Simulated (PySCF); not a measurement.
# C₃H₇FGe: core binding energies at several levels of theory, part 2 of 3

PySCF 2.14.0. Atoms count from 0. The steps go on from the part before.

### 6 Core holes by ΔSCF: PBE, X2C

What the job is given:

```
{"job": {"kind": "xps", "xc": "PBE"}, "charge": 0, "multiplicity": 1}
C     -0.347315     1.599975    -0.145732
C     -0.207597     0.278080     0.013886
C     -1.355523    -0.663935     0.213846
Ge     1.578725    -0.468900    -0.024966
F      1.585976    -1.701848    -1.269255
H     -1.334983     2.077148    -0.119252
H      0.508318     2.262440    -0.312050
H     -1.382701    -1.415715    -0.592027
H     -2.320371    -0.134380     0.227982
H     -1.254254    -1.223865     1.158634
H      2.623676     0.583336    -0.428675
H      1.947994    -1.219240     1.267748
```

Level: delta-SCF UKS PBE, pcX-2 on the ionised atom, pcseg-1 elsewhere, spin-free X2C.

Log:

```text
ground state, core basis on atom 0 (C), 149 functions
  cycle   1  E = -2311.79864955  |g| = 6.92e-01
  cycle   2  E = -2311.42711554  |g| = 1.56e+00
  cycle   3  E = -2311.89333029  |g| = 2.17e-01
  cycle   4  E = -2311.90340344  |g| = 6.79e-02
  cycle   5  E = -2311.90444734  |g| = 1.58e-02
  cycle   6  E = -2311.90451643  |g| = 5.63e-03
  cycle   7  E = -2311.90452391  |g| = 1.25e-03
  cycle   8  E = -2311.90452250  |g| = 8.49e-04
  cycle   9  E = -2311.90452202  |g| = 1.17e-04
  E(ground) = -2311.90913350 Eh
hole in C 1s of atom 0
  cycle   1  E = -2300.68369143  |g| = 1.52e+00
  cycle   2  E = -2298.34143980  |g| = 2.48e+00
  cycle   3  E = -2300.87749839  |g| = 9.18e-01
  cycle   4  E = -2301.14337464  |g| = 5.33e-01
  cycle   5  E = -2301.24382524  |g| = 1.77e-01
  cycle   6  E = -2301.25859334  |g| = 4.74e-02
  cycle   7  E = -2301.25974734  |g| = 2.07e-02
  cycle   8  E = -2301.25990115  |g| = 5.46e-03
  cycle   9  E = -2301.25991545  |g| = 1.68e-03
  cycle  10  E = -2301.25991872  |g| = 6.29e-04
  cycle  11  E = -2301.25991655  |g| = 2.25e-04
  E(ion) = -2301.26459078 Eh   <S^2> = 0.7691   hole on atom = 1.000   binding energy = 289.653 eV
ground state, core basis on atom 1 (C), 149 functions
  cycle   1  E = -2311.90638271  |g| = 7.47e-02
  cycle   2  E = -2311.90544556  |g| = 6.44e-02
  cycle   3  E = -2311.90523398  |g| = 6.99e-02
  cycle   4  E = -2311.90653032  |g| = 6.89e-03
  cycle   5  E = -2311.90654404  |g| = 6.93e-04
  cycle   6  E = -2311.90654408  |g| = 4.37e-04
  E(ground) = -2311.91122950 Eh
hole in C 1s of atom 1
  cycle   1  E = -2300.67312007  |g| = 1.54e+00
  cycle   2  E = -2297.34218430  |g| = 2.82e+00
  cycle   3  E = -2300.79961648  |g| = 9.98e-01
  cycle   4  E = -2301.13543637  |g| = 5.37e-01
  cycle   5  E = -2301.22992627  |g| = 2.27e-01
  cycle   6  E = -2301.25085511  |g| = 8.31e-02
  cycle   7  E = -2301.25472466  |g| = 2.33e-02
  cycle   8  E = -2301.25494110  |g| = 5.25e-03
  cycle   9  E = -2301.25495530  |g| = 2.36e-03
  cycle  10  E = -2301.25496176  |g| = 8.44e-04
  cycle  11  E = -2301.25496220  |g| = 4.82e-04
  E(ion) = -2301.25974590 Eh   <S^2> = 0.7772   hole on atom = 1.000   binding energy = 289.842 eV
ground state, core basis on atom 2 (C), 149 functions
  cycle   1  E = -2311.90282990  |g| = 7.47e-02
  cycle   2  E = -2311.90244955  |g| = 4.52e-02
  cycle   3  E = -2311.90208189  |g| = 5.80e-02
  cycle   4  E = -2311.90289789  |g| = 1.46e-02
  cycle   5  E = -2311.90295789  |g| = 1.27e-03
  cycle   6  E = -2311.90295886  |g| = 4.67e-04
  E(ground) = -2311.90759863 Eh
hole in C 1s of atom 2
  cycle   1  E = -2300.68538415  |g| = 1.52e+00
  cycle   2  E = -2299.65139837  |g| = 2.05e+00
  cycle   3  E = -2301.09931218  |g| = 5.19e-01
  cycle   4  E = -2301.09518596  |g| = 5.12e-01
  cycle   5  E = -2301.23749608  |g| = 5.37e-02
  cycle   6  E = -2301.23849230  |g| = 2.51e-02
  cycle   7  E = -2301.23884241  |g| = 6.49e-03
  cycle   8  E = -2301.23885091  |g| = 4.17e-03
  cycle   9  E = -2301.23885590  |g| = 7.20e-04
  cycle  10  E = -2301.23886180  |g| = 2.20e-04
  E(ion) = -2301.24352963 Eh   <S^2> = 0.7604   hole on atom = 1.000   binding energy = 290.184 eV
ground state, core basis on atom 4 (F), 149 functions
  cycle   1  E = -2311.95429386  |g| = 1.38e-01
  cycle   2  E = -2311.95344760  |g| = 8.40e-02
  cycle   3  E = -2311.95278015  |g| = 1.07e-01
  cycle   4  E = -2311.95453676  |g| = 5.35e-03
  cycle   5  E = -2311.95454137  |g| = 2.20e-03
  cycle   6  E = -2311.95454215  |g| = 8.36e-04
  cycle   7  E = -2311.95454097  |g| = 1.80e-04
  E(ground) = -2311.95910032 Eh
hole in F 1s of atom 4
  cycle   1  E = -2285.67969423  |g| = 2.62e+00
  cycle   2  E = -2285.07998131  |g| = 2.47e+00
  cycle   3  E = -2286.37293156  |g| = 6.44e-01
  cycle   4  E = -2286.37200988  |g| = 5.84e-01
  cycle   5  E = -2286.59766783  |g| = 1.14e-01
  cycle   6  E = -2286.59946358  |g| = 1.08e-01
  cycle   7  E = -2286.60565250  |g| = 1.42e-02
  cycle   8  E = -2286.60577622  |g| = 2.28e-03
  cycle   9  E = -2286.60577941  |g| = 6.83e-04
  cycle  10  E = -2286.60578040  |g| = 2.18e-04
  E(ion) = -2286.61001994 Eh   <S^2> = 0.7543   hole on atom = 1.000   binding energy = 689.784 eV
```

It took 16 s on 1 thread of Arm Neoverse V1, shared host; peak memory 0.52 GiB.

The holes in one table. −ε is the ground-state orbital energy:

| hole | stands for | environment | ΔSCF (eV) | −ε (eV) | ⟨S²⟩ |
| --- | --- | --- | --- | --- | --- |
| C1s on C0 | C0 | terminal =CH2 carbon | 289.65 | 269.4 | 0.769 |
| C1s on C1 | C1 | fully substituted alkene carbon | 289.84 | 269.8 | 0.777 |
| C1s on C2 | C2 | allylic methyl carbon | 290.18 | 269.4 | 0.760 |
| F1s on F4 | F4 | fluorine bonded to Ge | 689.78 | 659.3 | 0.754 |

### 7 X-ray photoelectron lines: HF, X2C

Settings changed since step 6:

```diff
@@ -1,2 +1,2 @@
-{"job": {"kind": "xps", "xc": "PBE"}, "charge": 0, "multiplicity": 1}
+{"job": {"kind": "xps", "xc": "HF"}, "charge": 0, "multiplicity": 1}
 C     -0.347315     1.599975    -0.145732
```

Method: delta-SCF UKS HF, pcX-2 on the ionised atom, pcseg-1 elsewhere, spin-free X2C.

Log:

```text
ground state, core basis on atom 0 (C), 149 functions
  cycle   1  E = -2309.44760905  |g| = 5.55e-01
  cycle   2  E = -2309.51258390  |g| = 3.41e-01
  cycle   3  E = -2309.53238176  |g| = 6.10e-02
  cycle   4  E = -2309.53370953  |g| = 9.53e-03
  cycle   5  E = -2309.53374438  |g| = 2.22e-03
  cycle   6  E = -2309.53374733  |g| = 9.25e-04
  cycle   7  E = -2309.53374774  |g| = 3.08e-04
  E(ground) = -2309.53374774 Eh
hole in C 1s of atom 0
  cycle   1  E = -2298.27947090  |g| = 1.49e+00
  cycle   2  E = -2298.60213396  |g| = 8.69e-01
  cycle   3  E = -2298.85215694  |g| = 1.23e-01
  cycle   4  E = -2298.86005187  |g| = 3.94e-02
  cycle   5  E = -2298.86137008  |g| = 2.17e-02
  cycle   6  E = -2298.86265051  |g| = 1.37e-02
  cycle   7  E = -2298.86344049  |g| = 1.00e-02
  cycle   8  E = -2298.86388639  |g| = 7.31e-03
  cycle   9  E = -2298.86426612  |g| = 3.39e-03
  cycle  10  E = -2298.86434130  |g| = 1.28e-03
  cycle  11  E = -2298.86434727  |g| = 5.42e-04
  cycle  12  E = -2298.86434796  |g| = 2.16e-04
  E(ion) = -2298.86434796 Eh   <S^2> = 0.8920   hole on atom = 1.000   binding energy = 290.329 eV
ground state, core basis on atom 1 (C), 149 functions
  cycle   1  E = -2309.53866024  |g| = 3.02e-02
  cycle   2  E = -2309.53877390  |g| = 7.17e-03
  cycle   3  E = -2309.53878337  |g| = 4.11e-03
  cycle   4  E = -2309.53878742  |g| = 3.03e-04
  E(ground) = -2309.53878742 Eh
hole in C 1s of atom 1
  cycle   1  E = -2298.28232038  |g| = 1.50e+00
  cycle   2  E = -2298.54103917  |g| = 9.70e-01
  cycle   3  E = -2298.85828279  |g| = 1.44e-01
  cycle   4  E = -2298.86834788  |g| = 4.00e-02
  cycle   5  E = -2298.86973789  |g| = 2.32e-02
  cycle   6  E = -2298.87119346  |g| = 1.83e-02
  cycle   7  E = -2298.87254987  |g| = 1.56e-02
  cycle   8  E = -2298.87408732  |g| = 1.29e-02
  cycle   9  E = -2298.87567878  |g| = 6.46e-03
  cycle  10  E = -2298.87597973  |g| = 2.11e-03
  cycle  11  E = -2298.87599341  |g| = 7.60e-04
  cycle  12  E = -2298.87599563  |g| = 4.06e-04
  E(ion) = -2298.87599563 Eh   <S^2> = 1.0384   hole on atom = 1.000   binding energy = 290.149 eV
ground state, core basis on atom 2 (C), 149 functions
  cycle   1  E = -2309.53198141  |g| = 2.58e-02
  cycle   2  E = -2309.53205195  |g| = 6.85e-03
  cycle   3  E = -2309.53206219  |g| = 2.98e-03
  cycle   4  E = -2309.53206443  |g| = 4.50e-04
  E(ground) = -2309.53206443 Eh
hole in C 1s of atom 2
  cycle   1  E = -2298.28997558  |g| = 1.49e+00
  cycle   2  E = -2298.64764972  |g| = 7.51e-01
  cycle   3  E = -2298.83448674  |g| = 1.09e-01
  cycle   4  E = -2298.83956803  |g| = 2.87e-02
  cycle   5  E = -2298.84016196  |g| = 1.60e-02
  cycle   6  E = -2298.84061816  |g| = 8.87e-03
  cycle   7  E = -2298.84081698  |g| = 3.40e-03
  cycle   8  E = -2298.84084403  |g| = 1.82e-03
  cycle   9  E = -2298.84085439  |g| = 1.52e-03
  cycle  10  E = -2298.84086193  |g| = 1.46e-03
  cycle  11  E = -2298.84087473  |g| = 1.40e-03
  cycle  12  E = -2298.84091105  |g| = 1.26e-03
  cycle  13  E = -2298.84101382  |g| = 6.85e-04
  cycle  14  E = -2298.84101883  |g| = 2.78e-04
  E(ion) = -2298.84101883 Eh   <S^2> = 0.8129   hole on atom = 1.000   binding energy = 290.918 eV
ground state, core basis on atom 4 (F), 149 functions
  cycle   1  E = -2309.58674255  |g| = 4.10e-02
  cycle   2  E = -2309.58685912  |g| = 9.57e-03
  cycle   3  E = -2309.58687032  |g| = 5.07e-03
  cycle   4  E = -2309.58687395  |g| = 4.90e-04
  E(ground) = -2309.58687395 Eh
hole in F 1s of atom 4
  cycle   1  E = -2283.32171751  |g| = 2.57e+00
  cycle   2  E = -2284.00092382  |g| = 1.18e+00
  cycle   3  E = -2284.22753783  |g| = 7.58e-02
  cycle   4  E = -2284.22912225  |g| = 1.76e-02
  cycle   5  E = -2284.22934825  |g| = 7.14e-03
  cycle   6  E = -2284.22939049  |g| = 2.34e-03
  cycle   7  E = -2284.22939504  |g| = 5.81e-04
  cycle   8  E = -2284.22939557  |g| = 2.74e-04
  E(ion) = -2284.22939557 Eh   <S^2> = 0.7612   hole on atom = 1.000   binding energy = 690.012 eV
```

It took 21 s on 1 thread of Arm Neoverse V1, shared host; peak memory 0.55 GiB.

The holes in one table. −ε is the ground-state orbital energy:

| hole | stands for | environment | ΔSCF (eV) | −ε (eV) | ⟨S²⟩ |
| --- | --- | --- | --- | --- | --- |
| C1s on C0 | C0 | terminal =CH2 carbon | 290.33 (doubtful) | 306.2 | 0.892 |
| C1s on C1 | C1 | fully substituted alkene carbon | 290.15 (doubtful) | 306.3 | 1.038 |
| C1s on C2 | C2 | allylic methyl carbon | 290.92 | 305.9 | 0.813 |
| F1s on F4 | F4 | fluorine bonded to Ge | 690.01 | 714.7 | 0.761 |

Doubtful: the ion did not converge, its hole moved, or its ⟨S²⟩ is well above 0.75.

### 8 Core-electron binding energies: SCAN, X2C

Settings changed since step 7:

```diff
@@ -1,2 +1,2 @@
-{"job": {"kind": "xps", "xc": "HF"}, "charge": 0, "multiplicity": 1}
+{"job": {"kind": "xps", "basis": "pcX-1"}, "charge": 0, "multiplicity": 1}
 C     -0.347315     1.599975    -0.145732
```

Level: delta-SCF UKS SCAN, pcX-1 on the ionised atom, pcseg-1 elsewhere, spin-free X2C.

Log:

```text
ground state, core basis on atom 0 (C), 128 functions
  cycle   1  E = -2312.24282370  |g| = 6.59e-01
  cycle   2  E = -2312.01180915  |g| = 1.31e+00
  cycle   3  E = -2312.32734429  |g| = 1.79e-01
  cycle   4  E = -2312.33419135  |g| = 4.51e-02
  cycle   5  E = -2312.33468085  |g| = 1.20e-02
  cycle   6  E = -2312.33471965  |g| = 4.83e-03
  cycle   7  E = -2312.33472505  |g| = 2.09e-03
  cycle   8  E = -2312.33473101  |g| = 8.30e-04
  cycle   9  E = -2312.33472958  |g| = 7.37e-05
  E(ground) = -2312.46775728 Eh
hole in C 1s of atom 0
  cycle   1  E = -2301.07861902  |g| = 1.50e+00
  cycle   2  E = -2300.06667571  |g| = 1.94e+00
  cycle   3  E = -2301.55092531  |g| = 4.85e-01
  cycle   4  E = -2301.59445705  |g| = 4.22e-01
  cycle   5  E = -2301.65394516  |g| = 1.15e-01
  cycle   6  E = -2301.65937216  |g| = 2.57e-02
  cycle   7  E = -2301.65970491  |g| = 8.43e-03
  cycle   8  E = -2301.65975514  |g| = 4.60e-03
  cycle   9  E = -2301.65977373  |g| = 2.85e-03
  cycle  10  E = -2301.65978390  |g| = 1.11e-03
  cycle  11  E = -2301.65978647  |g| = 3.23e-04
  E(ion) = -2301.79242919 Eh   <S^2> = 0.7846   hole on atom = 1.000   binding energy = 290.490 eV
ground state, core basis on atom 1 (C), 128 functions
  cycle   1  E = -2312.33408612  |g| = 5.95e-02
  cycle   2  E = -2312.33059323  |g| = 1.27e-01
  cycle   3  E = -2312.33492640  |g| = 8.53e-03
  cycle   4  E = -2312.33494198  |g| = 3.97e-03
  cycle   5  E = -2312.33494435  |g| = 1.26e-03
  cycle   6  E = -2312.33494736  |g| = 4.40e-04
  E(ground) = -2312.46807901 Eh
hole in C 1s of atom 1
  cycle   1  E = -2301.06724948  |g| = 1.52e+00
  cycle   2  E = -2299.98750229  |g| = 2.05e+00
  cycle   3  E = -2301.50590083  |g| = 5.70e-01
  cycle   4  E = -2301.59729898  |g| = 3.41e-01
  cycle   5  E = -2301.65126197  |g| = 9.38e-02
  cycle   6  E = -2301.65425453  |g| = 4.08e-02
  cycle   7  E = -2301.65500738  |g| = 9.26e-03
  cycle   8  E = -2301.65512813  |g| = 5.70e-03
  cycle   9  E = -2301.65519681  |g| = 4.03e-03
  cycle  10  E = -2301.65525441  |g| = 3.03e-03
  cycle  11  E = -2301.65529259  |g| = 1.22e-03
  cycle  12  E = -2301.65530070  |g| = 4.20e-04
  E(ion) = -2301.78765628 Eh   <S^2> = 0.8267   hole on atom = 1.000   binding energy = 290.629 eV
ground state, core basis on atom 2 (C), 128 functions
  cycle   1  E = -2312.33374785  |g| = 4.45e-02
  cycle   2  E = -2312.33291112  |g| = 7.06e-02
  cycle   3  E = -2312.33413897  |g| = 1.48e-02
  cycle   4  E = -2312.33419265  |g| = 4.95e-03
  cycle   5  E = -2312.33419992  |g| = 5.27e-04
  cycle   6  E = -2312.33419975  |g| = 1.48e-04
  E(ground) = -2312.46703426 Eh
hole in C 1s of atom 2
  cycle   1  E = -2301.08300263  |g| = 1.50e+00
  cycle   2  E = -2300.43879663  |g| = 1.77e+00
  cycle   3  E = -2301.53889309  |g| = 4.51e-01
  cycle   4  E = -2301.56127713  |g| = 3.75e-01
  cycle   5  E = -2301.63910524  |g| = 4.60e-02
  cycle   6  E = -2301.63995036  |g| = 2.00e-02
  cycle   7  E = -2301.64016979  |g| = 7.74e-03
  cycle   8  E = -2301.64019339  |g| = 4.88e-03
  cycle   9  E = -2301.64020420  |g| = 1.63e-03
  cycle  10  E = -2301.64020888  |g| = 9.54e-04
  cycle  11  E = -2301.64021353  |g| = 6.25e-04
  cycle  12  E = -2301.64021314  |g| = 4.72e-04
  E(ion) = -2301.77220799 Eh   <S^2> = 0.7685   hole on atom = 1.000   binding energy = 291.021 eV
ground state, core basis on atom 4 (F), 128 functions
  cycle   1  E = -2312.33136588  |g| = 5.33e-02
  cycle   2  E = -2312.33098290  |g| = 6.01e-02
  cycle   3  E = -2312.33163108  |g| = 1.90e-02
  cycle   4  E = -2312.33167882  |g| = 8.58e-03
  cycle   5  E = -2312.33169727  |g| = 1.45e-03
  cycle   6  E = -2312.33169578  |g| = 5.04e-04
  cycle   7  E = -2312.33169849  |g| = 7.69e-05
  E(ground) = -2312.46781533 Eh
hole in F 1s of atom 4
  cycle   1  E = -2286.03587202  |g| = 2.58e+00
  cycle   2  E = -2285.78933336  |g| = 2.16e+00
  cycle   3  E = -2286.78752078  |g| = 5.04e-01
  cycle   4  E = -2286.80071793  |g| = 4.28e-01
  cycle   5  E = -2286.92432178  |g| = 7.91e-02
  cycle   6  E = -2286.92649318  |g| = 6.10e-02
  cycle   7  E = -2286.92846274  |g| = 7.00e-03
  cycle   8  E = -2286.92849385  |g| = 2.99e-03
  cycle   9  E = -2286.92849891  |g| = 7.02e-04
  cycle  10  E = -2286.92849785  |g| = 2.75e-04
  E(ion) = -2287.07158863 Eh   <S^2> = 0.7565   hole on atom = 1.000   binding energy = 691.067 eV
```

Wall time 22 s (1 thread of Arm Neoverse V1, shared host); peak memory 0.47 GiB.

The holes in one table. −ε is the ground-state orbital energy:

| hole | stands for | environment | ΔSCF (eV) | −ε (eV) | ⟨S²⟩ |
| --- | --- | --- | --- | --- | --- |
| C1s on C0 | C0 | terminal =CH2 carbon | 290.49 | 273.9 | 0.785 |
| C1s on C1 | C1 | fully substituted alkene carbon | 290.63 | 274.2 | 0.827 |
| C1s on C2 | C2 | allylic methyl carbon | 291.02 | 273.8 | 0.768 |
| F1s on F4 | F4 | fluorine bonded to Ge | 691.07 | 665.0 | 0.757 |

### 9 Core holes by ΔSCF: SCAN, X2C

Settings changed since step 8:

```diff
@@ -1,2 +1,2 @@
-{"job": {"kind": "xps", "basis": "pcX-1"}, "charge": 0, "multiplicity": 1}
+{"job": {"kind": "xps", "basis": "def2-TZVP"}, "charge": 0, "multiplicity": 1}
 C     -0.347315     1.599975    -0.145732
```

With the program's defaults for keys left out, this is: delta-SCF UKS SCAN, def2-TZVP on the ionised atom, pcseg-1 elsewhere, spin-free X2C.

Log:

```text
ground state, core basis on atom 0 (C), 135 functions
  cycle   1  E = -2312.25892702  |g| = 6.66e-01
  cycle   2  E = -2312.02313156  |g| = 1.32e+00
  cycle   3  E = -2312.34645089  |g| = 1.78e-01
  cycle   4  E = -2312.35317408  |g| = 4.66e-02
  cycle   5  E = -2312.35369495  |g| = 1.30e-02
  cycle   6  E = -2312.35374573  |g| = 4.48e-03
  cycle   7  E = -2312.35374798  |g| = 1.96e-03
  cycle   8  E = -2312.35374416  |g| = 9.37e-04
  cycle   9  E = -2312.35374468  |g| = 1.01e-04
  E(ground) = -2312.48723691 Eh
hole in C 1s of atom 0
  cycle   1  E = -2301.09679525  |g| = 1.47e+00
  cycle   2  E = -2300.03888712  |g| = 1.83e+00
  cycle   3  E = -2301.51247776  |g| = 5.62e-01
  cycle   4  E = -2301.60131586  |g| = 4.17e-01
  cycle   5  E = -2301.65762405  |g| = 1.25e-01
  cycle   6  E = -2301.66431797  |g| = 2.63e-02
  cycle   7  E = -2301.66466657  |g| = 8.38e-03
  cycle   8  E = -2301.66471916  |g| = 4.84e-03
  cycle   9  E = -2301.66474202  |g| = 3.07e-03
  cycle  10  E = -2301.66475354  |g| = 1.27e-03
  cycle  11  E = -2301.66475405  |g| = 4.60e-04
  E(ion) = -2301.79750209 Eh   <S^2> = 0.7832   hole on atom = 1.000   binding energy = 290.883 eV
ground state, core basis on atom 1 (C), 135 functions
  cycle   1  E = -2312.35600543  |g| = 2.98e-02
  cycle   2  E = -2312.35526793  |g| = 5.98e-02
  cycle   3  E = -2312.35623195  |g| = 7.22e-03
  cycle   4  E = -2312.35625327  |g| = 2.36e-03
  cycle   5  E = -2312.35624572  |g| = 1.09e-03
  cycle   6  E = -2312.35624643  |g| = 3.74e-04
  E(ground) = -2312.48975116 Eh
hole in C 1s of atom 1
  cycle   1  E = -2301.08669892  |g| = 1.48e+00
  cycle   2  E = -2300.03922817  |g| = 1.91e+00
  cycle   3  E = -2301.46559833  |g| = 6.38e-01
  cycle   4  E = -2301.60935827  |g| = 3.17e-01
  cycle   5  E = -2301.65640804  |g| = 9.43e-02
  cycle   6  E = -2301.65979808  |g| = 3.92e-02
  cycle   7  E = -2301.66048980  |g| = 1.04e-02
  cycle   8  E = -2301.66064744  |g| = 6.42e-03
  cycle   9  E = -2301.66074940  |g| = 4.97e-03
  cycle  10  E = -2301.66082250  |g| = 3.82e-03
  cycle  11  E = -2301.66087680  |g| = 1.29e-03
  cycle  12  E = -2301.66088312  |g| = 4.27e-04
  E(ion) = -2301.79322283 Eh   <S^2> = 0.8290   hole on atom = 1.000   binding energy = 291.067 eV
ground state, core basis on atom 2 (C), 135 functions
  cycle   1  E = -2312.35195263  |g| = 1.94e-02
  cycle   2  E = -2312.35179785  |g| = 2.98e-02
  cycle   3  E = -2312.35202379  |g| = 6.84e-03
  cycle   4  E = -2312.35203442  |g| = 3.22e-03
  cycle   5  E = -2312.35203527  |g| = 3.40e-04
  E(ground) = -2312.48532786 Eh
hole in C 1s of atom 2
  cycle   1  E = -2301.09957206  |g| = 1.47e+00
  cycle   2  E = -2300.47670755  |g| = 1.64e+00
  cycle   3  E = -2301.51723613  |g| = 4.95e-01
  cycle   4  E = -2301.56636952  |g| = 3.73e-01
  cycle   5  E = -2301.64330806  |g| = 4.16e-02
  cycle   6  E = -2301.64398990  |g| = 2.08e-02
  cycle   7  E = -2301.64422838  |g| = 7.84e-03
  cycle   8  E = -2301.64425447  |g| = 4.89e-03
  cycle   9  E = -2301.64426665  |g| = 1.77e-03
  cycle  10  E = -2301.64426908  |g| = 9.84e-04
  cycle  11  E = -2301.64427393  |g| = 6.62e-04
  cycle  12  E = -2301.64427507  |g| = 5.16e-04
  cycle  13  E = -2301.64427762  |g| = 2.99e-04
  E(ion) = -2301.77630551 Eh   <S^2> = 0.7676   hole on atom = 1.000   binding energy = 291.407 eV
ground state, core basis on atom 4 (F), 135 functions
  cycle   1  E = -2312.39153229  |g| = 6.90e-02
  cycle   2  E = -2312.39008927  |g| = 1.15e-01
  cycle   3  E = -2312.39199927  |g| = 1.76e-02
  cycle   4  E = -2312.39204336  |g| = 3.73e-03
  cycle   5  E = -2312.39204657  |g| = 6.47e-04
  cycle   6  E = -2312.39204465  |g| = 1.29e-04
  E(ground) = -2312.52709520 Eh
hole in F 1s of atom 4
  cycle   1  E = -2286.08393849  |g| = 2.46e+00
  cycle   2  E = -2285.87450430  |g| = 1.92e+00
  cycle   3  E = -2286.80360739  |g| = 5.44e-01
  cycle   4  E = -2286.85784090  |g| = 3.98e-01
  cycle   5  E = -2286.96056131  |g| = 9.51e-02
  cycle   6  E = -2286.96421062  |g| = 6.18e-02
  cycle   7  E = -2286.96622377  |g| = 6.92e-03
  cycle   8  E = -2286.96625369  |g| = 3.14e-03
  cycle   9  E = -2286.96625715  |g| = 7.88e-04
  cycle  10  E = -2286.96625933  |g| = 2.91e-04
  E(ion) = -2287.10895104 Eh   <S^2> = 0.7563   hole on atom = 1.000   binding energy = 691.663 eV
```

Run time: 24 s. Hardware: 1 thread of Arm Neoverse V1, shared host; peak memory 0.47 GiB.

The holes in one table. −ε is the ground-state orbital energy:

| hole | stands for | environment | ΔSCF (eV) | −ε (eV) | ⟨S²⟩ |
| --- | --- | --- | --- | --- | --- |
| C1s on C0 | C0 | terminal =CH2 carbon | 290.88 | 273.9 | 0.783 |
| C1s on C1 | C1 | fully substituted alkene carbon | 291.07 | 274.3 | 0.829 |
| C1s on C2 | C2 | allylic methyl carbon | 291.41 | 273.8 | 0.768 |
| F1s on F4 | F4 | fluorine bonded to Ge | 691.66 | 665.5 | 0.756 |

(Part 2 of 3 ends here.)
